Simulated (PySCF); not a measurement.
**RhOH: relaxation and vibrations of the singlet**

The task is one start of a wider search on RhOH: the singlet, built as PBE0 minimum. It is relaxed, tested by its Hessian and followed downhill if it is a saddle.

Method: PBE0, basis Rh def2-TZVP with ECP28, O def2-TZVP, H def2-TZVP, scalar-relativistic core potentials, no spin–orbit coupling, density fitting; program: PySCF 2.14.0.

### 1 Where the work starts

3 atoms, charge 0, spin multiplicity 1.

Bond lengths: Rh1–O2 1.676 Å, Rh1–H3 1.540 Å. Angles: O2–Rh1–H3 99.3°.

```xyz
3
charge 0 multiplicity 1
Rh    0.1621    0.0000   -0.1512
O    -1.1270    0.0000    0.9205
H     1.3245    0.0000    0.8584
```

### 2 Finding the electronic state

One driver script runs all steps and calls PySCF; scf.py shows how it sets up the SCF of each step. The optimiser is the driver's own. After this first run the driver tries any further starts and a stability analysis.

File scf.py:

```python
from pyscf import gto, scf, dft
mol = gto.M(atom='''
Rh     0.162147     0.000000    -0.151158
O     -1.126971     0.000000     0.920512
H      1.324500     0.000000     0.858448''',
    basis={'Rh': 'def2-TZVP', 'O': 'def2-TZVP', 'H': 'def2-TZVP'},
    ecp={'Rh': 'def2-TZVP'},
    charge=0, spin=0)
mf = dft.RKS(mol, xc='PBE0')
mf.grids.atom_grid = (50, 194)
aux = {'Rh': 'def2-universal-JKFIT', 'O': 'def2-universal-JKFIT', 'H': 'def2-universal-JKFIT'}
mf = mf.density_fit(auxbasis=aux)
mf.conv_tol = 1e-08
mf.diis_space = 10
mf.max_cycle = 60
mf.init_guess = 'minao'
mf.verbose = 4
mf.kernel()
```

Run with:

```
$ OMP_NUM_THREADS=2 python axn.py task.json out
```

The log of the run, shortened:

```text
[... the frontier levels of the middle cycles are left out ...]
init E= -177.711916920989
  HOMO = -0.69308507713294  LUMO = -0.684511500483933  gap/eV = 0.23330
cycle= 1 E= -185.193264264493  delta_E= -7.48  |g|=  2.3  |ddm|= 4.24
  HOMO = 0.063664644288487  LUMO = 0.0671430122178173  gap/eV = 0.09465
cycle= 2 E= -175.360881629917  delta_E= 9.83  |g|= 4.99  |ddm|= 7.72
  HOMO = -0.352393849676464  LUMO = -0.312498270384694  gap/eV = 1.08561
cycle= 3 E= -185.161637724195  delta_E= -9.8  |g|= 2.22  |ddm|= 7.68
cycle= 4 E= -185.877401913645  delta_E= -0.716  |g|= 1.15  |ddm|= 1.43
cycle= 5 E= -186.179685503003  delta_E= -0.302  |g|= 0.245  |ddm|= 0.921
cycle= 6 E= -186.187457379424  delta_E= -0.00777  |g|= 0.106  |ddm|= 0.11
cycle= 7 E= -186.189799169869  delta_E= -0.00234  |g|= 0.0222  |ddm|= 0.0543
cycle= 8 E= -186.189903440748  delta_E= -0.000104  |g|= 0.0106  |ddm|= 0.0243
cycle= 9 E= -186.189926219092  delta_E= -2.28e-05  |g|= 0.00553  |ddm|= 0.00784
cycle= 10 E= -186.189932331443  delta_E= -6.11e-06  |g|= 0.00199  |ddm|= 0.00432
cycle= 11 E= -186.189933209423  delta_E= -8.78e-07  |g|= 0.00034  |ddm|= 0.00245
cycle= 12 E= -186.189933235752  delta_E= -2.63e-08  |g|= 5.08e-05  |ddm|= 0.000297
cycle= 13 E= -186.189933237905  delta_E= -2.15e-09  |g|= 1.75e-05  |ddm|= 0.000134
  HOMO = -0.23061778198938  LUMO = -0.157190035416605  gap/eV = 1.99807
Extra cycle  E= -186.189933238117  delta_E= -2.12e-10  |g|= 2.56e-05  |ddm|= 5.26e-05
converged SCF energy = -186.189933238117
```

This step, with its further starts and checks, ran for 4.9 s (2 threads of Arm Neoverse N1, shared host).

This is not the lowest solution: one lies 41.1 kJ/mol lower, at -186.20559 Eh, and the relaxation starts from that.

### 3 PBE0 minimum start, singlet: relaxation

The program finds Cs symmetry in the start, which this walk keeps. The walk stops when the largest gradient is under 0.0003 Eh/bohr and the energy has settled too.

scf.py: that of step 2 with these lines changed.

```diff
@@ -3,3 +3,3 @@
-Rh     0.162147     0.000000    -0.151158
-O     -1.126971     0.000000     0.920512
-H      1.324500     0.000000     0.858448''',
+Rh     0.162190     0.000000    -0.151439
+O     -1.126928     0.000000     0.920231
+H      1.324543     0.000000     0.858167''',
@@ -16 +15,0 @@
-mf.init_guess = 'minao'
```

Steps of the walk:

```
step  energy (Eh)  change (kJ/mol)  largest symmetric gradient (Eh/bohr)
   0  -186.205589             0.00                               0.00007
```

The walk took 1.4 s.

After 0 steps and 0.0 kJ/mol it ends at Cs: Rh–H 1.540 Å, Rh–O 1.676 Å; H–Rh–O 99.3°.

### 4 Hessian and properties

The point is checked on the finer grid, and tightened if its gradient asks for it. The Hessian and the dipole derivatives come from central differences of analytic gradients, with steps of 0.02 bohr.

scf.py: that of step 3 with these lines changed.

```diff
@@ -3,3 +3,3 @@
-Rh     0.162190     0.000000    -0.151439
-O     -1.126928     0.000000     0.920231
-H      1.324543     0.000000     0.858167''',
+Rh     0.162176     0.000000    -0.151269
+O     -1.127109     0.000000     0.920149
+H      1.324737     0.000000     0.858079''',
@@ -10 +10 @@
-mf.grids.atom_grid = (50, 194)
+mf.grids.atom_grid = (75, 302)
@@ -13 +13 @@
-mf.conv_tol = 1e-08
+mf.conv_tol = 1e-10
```

The driver hands on the density of the step before, so the log starts near convergence.

Log of the central SCF (cycles and frontier levels):

```text
init E= -186.205594329805
  HOMO = -0.251071378869842  LUMO = -0.160249957709322  gap/eV = 2.47138
cycle= 1 E= -186.205594329636  delta_E= 1.7e-10  |g|= 3.27e-05  |ddm|= 2.63e-05
  HOMO = -0.251064890959928  LUMO = -0.16024318986614  gap/eV = 2.47138
cycle= 2 E= -186.205594327127  delta_E= 2.51e-09  |g|= 0.000121  |ddm|= 7.09e-05
  HOMO = -0.251067106107151  LUMO = -0.160245337046469  gap/eV = 2.47139
cycle= 3 E= -186.205594329763  delta_E= -2.64e-09  |g|= 2.18e-05  |ddm|= 5.72e-05
  HOMO = -0.251068993023672  LUMO = -0.16024738729768  gap/eV = 2.47138
cycle= 4 E= -186.205594329843  delta_E= -8.04e-11  |g|= 7.71e-07  |ddm|= 1.27e-05
  HOMO = -0.251068943524704  LUMO = -0.160247337182206  gap/eV = 2.47138
Extra cycle  E= -186.205594329845  delta_E= -1.31e-12  |g|= 8.91e-07  |ddm|= 1.81e-06
converged SCF energy = -186.205594329845
```

The whole step took 30 s.

Geometry: Cs; Rh–H 1.540 Å, Rh–O 1.676 Å; H–Rh–O 99.3°.

Modes, for the most abundant isotopes:

| symmetry | ω (cm⁻¹) | IR (km/mol) | type |
| --- | --- | --- | --- |
| a' | 654 | 56.5 | bend |
| a' | 933 | 83.1 | stretch |
| a' | 2153 | 53.5 | stretch |

All wavenumbers are real: a minimum.

Properties at this point:

```
Dipole moment                                                   : 3.20 D
Highest occupied level                                          : -6.83 eV
Lowest empty level                                              : -4.36 eV
Rotational constants                                            : 7.353, 0.4307, 0.4069 cm⁻¹
Zero-point energy                                               : 22.4 kJ/mol
Principal polarisabilities                                      : 39.6, 40.8, 43.5 bohr³
Atomisation energy without zero-point energy                    : 543 kJ/mol
Principal traceless quadrupole moments about the centre of mass : -0.63, 0.28, 0.35 D Å
Entropy at 298.15 K and 1 bar                                   : 253.3 J/(mol K)
Heat capacity Cp at 298.15 K                                    : 39.0 J/(mol K)
Enthalpy at 298.15 K above 0 K                                  : 10.39 kJ/mol
Rotational symmetry number                                      : 1
```

Populations by atom (charges in e):

| atom | Mulliken | Löwdin | polar tensor | Mayer order to Rh1 |
| --- | --- | --- | --- | --- |
| Rh1 | 0.47 | 0.23 | 0.84 | – |
| O2 | -0.50 | -0.22 | -0.67 | 2.00 |
| H3 | 0.02 | -0.01 | -0.17 | 0.94 |

Outer orbital energies (eV). occupied: -26.35, -12.24, -11.51, -11.06, -10.47, -8.38, -7.47, -6.83; empty: -4.36, -2.48, -1.30, 0.23.

Mulliken populations on Rh1 (outside its core potential): s 2.65, p 6.20, d 7.66, f 0.01.

### 5 The broken-symmetry singlet

A stability analysis found the closed shell of the lowest minimum unstable towards spin polarisation, so the unrestricted solution is followed.

The program finds Cs symmetry in the start, which may break. The walk stops when the largest gradient is under 0.0003 Eh/bohr and the energy has settled too.

scf.py: that of step 4 with these lines changed.

```diff
@@ -3,3 +3,3 @@
-Rh     0.162176     0.000000    -0.151269
-O     -1.127109     0.000000     0.920149
-H      1.324737     0.000000     0.858079''',
+Rh     0.162210     0.000000    -0.151403
+O     -1.127074     0.000000     0.920015
+H      1.324771     0.000000     0.857944''',
@@ -9,2 +9,2 @@
-mf = dft.RKS(mol, xc='PBE0')
-mf.grids.atom_grid = (75, 302)
+mf = dft.UKS(mol, xc='PBE0')
+mf.grids.atom_grid = (50, 194)
@@ -13 +13 @@
-mf.conv_tol = 1e-10
+mf.conv_tol = 1e-08
```

Energy and gradient, step by step:

```csv
step,energy (Eh),change (kJ/mol),largest gradient (Eh/bohr)
0,-186.227727,0.00,0.00516
1,-186.227894,-0.44,0.00308
2,-186.228000,-0.72,0.00126
3,-186.228003,-0.73,0.00051
4,-186.228004,-0.73,0.00015
```

The walk took 11 s.

It settles in Cs symmetry, 0.7 kJ/mol below the start, after 4 steps: Rh–H 1.558 Å, Rh–O 1.676 Å; H–Rh–O 103.1°.

### 6 Vibrations and properties at this point

As before: finer grid, then central differences.

scf.py: that of step 5 with these lines changed.

```diff
@@ -3,3 +3,3 @@
-Rh     0.162210     0.000000    -0.151403
-O     -1.127074     0.000000     0.920015
-H      1.324771     0.000000     0.857944''',
+Rh     0.165835     0.000000    -0.145441
+O     -1.153493    -0.000000     0.888524
+H      1.380195     0.000000     0.829321''',
@@ -10 +10 @@
-mf.grids.atom_grid = (50, 194)
+mf.grids.atom_grid = (75, 302)
@@ -13 +13 @@
-mf.conv_tol = 1e-08
+mf.conv_tol = 1e-10
```

SCF at the final geometry:

```text
init E= -186.22802601482
[... the frontier-level lines of each cycle are left out ...]
cycle= 1 E= -186.22802601481  delta_E= 9.86e-12  |g|= 6.14e-06  |ddm|= 4.45e-06
Extra cycle  E= -186.228026014593  delta_E= 2.17e-10  |g|= 2.55e-05  |ddm|= 1.37e-05
converged SCF energy = -186.228026014593  <S^2> = 0.99621261  2S+1 = 2.2326779
```

The whole step ran for 71 s (2 threads of Arm Neoverse N1, shared host).

Geometry: Cs; Rh–H 1.557 Å, Rh–O 1.676 Å; H–Rh–O 103.2°.

Modes, for the most abundant isotopes:

```tsv
ω (cm⁻¹)	IR (km/mol)	type
548	29.4	bend
926	87.7	stretch
2090	63.0	stretch
```

All wavenumbers are real: a minimum.

Here the density breaks the symmetry of the frame, and no labels are given.

Properties at this point:

```yaml
Dipole_moment: 3.30 D
Highest_occupied_level: -7.14 eV
Lowest_empty_level: -3.55 eV
Rotational_constants: 7.404, 0.4295, 0.4059 cm⁻¹
Zero-point_energy: 21.3 kJ/mol
Principal_polarisabilities: 34.3, 34.8, 46.5 bohr³
Atomisation_energy_without_zero-point_energy: 602 kJ/mol
Principal_traceless_quadrupole_moments_about_the_centre_of_mass: -1.35, -0.30, 1.65 D Å
Entropy_at_298.15_K_and_1_bar: 254.1 J/(mol K)
Heat_capacity_Cp_at_298.15_K: 40.0 J/(mol K)
Enthalpy_at_298.15_K_above_0_K: 10.55 kJ/mol
Rotational_symmetry_number: 1
Spin_squared_⟨S²⟩: 0.996
```

Populations by atom (charges in e):

```json
{"atom": "Rh1", "Mulliken": "0.48", "Löwdin": "0.23", "polar tensor": "0.84", "spin (Mulliken)": "0.00", "Mayer order to Rh1": "–"}
{"atom": "O2", "Mulliken": "-0.49", "Löwdin": "-0.22", "polar tensor": "-0.64", "spin (Mulliken)": "0.00", "Mayer order to Rh1": "1.92"}
{"atom": "H3", "Mulliken": "0.01", "Löwdin": "-0.01", "polar tensor": "-0.20", "spin (Mulliken)": "0.00", "Mayer order to Rh1": "0.94"}
```

Mulliken populations on Rh1 (outside its core potential): s 2.57, p 6.21, d 7.72, f 0.01.

### 7 All stationary points

| spin | group | bonds | imaginary modes (cm⁻¹) | ΔE (kJ/mol) | with zero-point energy |
| --- | --- | --- | --- | --- | --- |
| broken-symmetry (Ms = 0) | Cs (density of lower symmetry) | Rh–H 1.557 Å, Rh–O 1.676 Å | none | 0.0 | 0.0 |
| singlet | Cs | Rh–H 1.540 Å, Rh–O 1.676 Å | none | 58.9 | 60.0 |

### 8 Summary of results

```
                                          quantity                                      value
                                           minimum               broken-symmetry (Ms = 0), Cs
                                          geometry  Rh–H 1.557 Å, Rh–O 1.676 Å; H–Rh–O 103.2°
                                wavenumbers (cm⁻¹)                             548, 926, 2090
                                     dipole moment                                     3.30 D
highest occupied, lowest empty level (either spin)                            -7.14, -3.55 eV
                        polar-tensor charge of Rh1                                    +0.84 e
                                 zero-point energy                                21.3 kJ/mol
                               entropy at 298.15 K                            254.1 J/(mol K)
         atomisation energy (no zero-point energy)                                 602 kJ/mol
                                              ⟨S²⟩                                      0.996
```

In words: The molecule stays Cs, as typed, and the end point is a minimum. The determinant is spin-contaminated (⟨S²⟩ = 1.00 against 0.00), so it is no pure spin state. The strongest infrared band lies at 926 cm⁻¹ (stretch). Only this shape and spin were tried, so other structures or states may lie lower. The determinant is spin-contaminated (⟨S²⟩ = 1.00, pure value 0.00). The SCF density has lower symmetry than the nuclear frame.

The search up to here took 2.2 min.
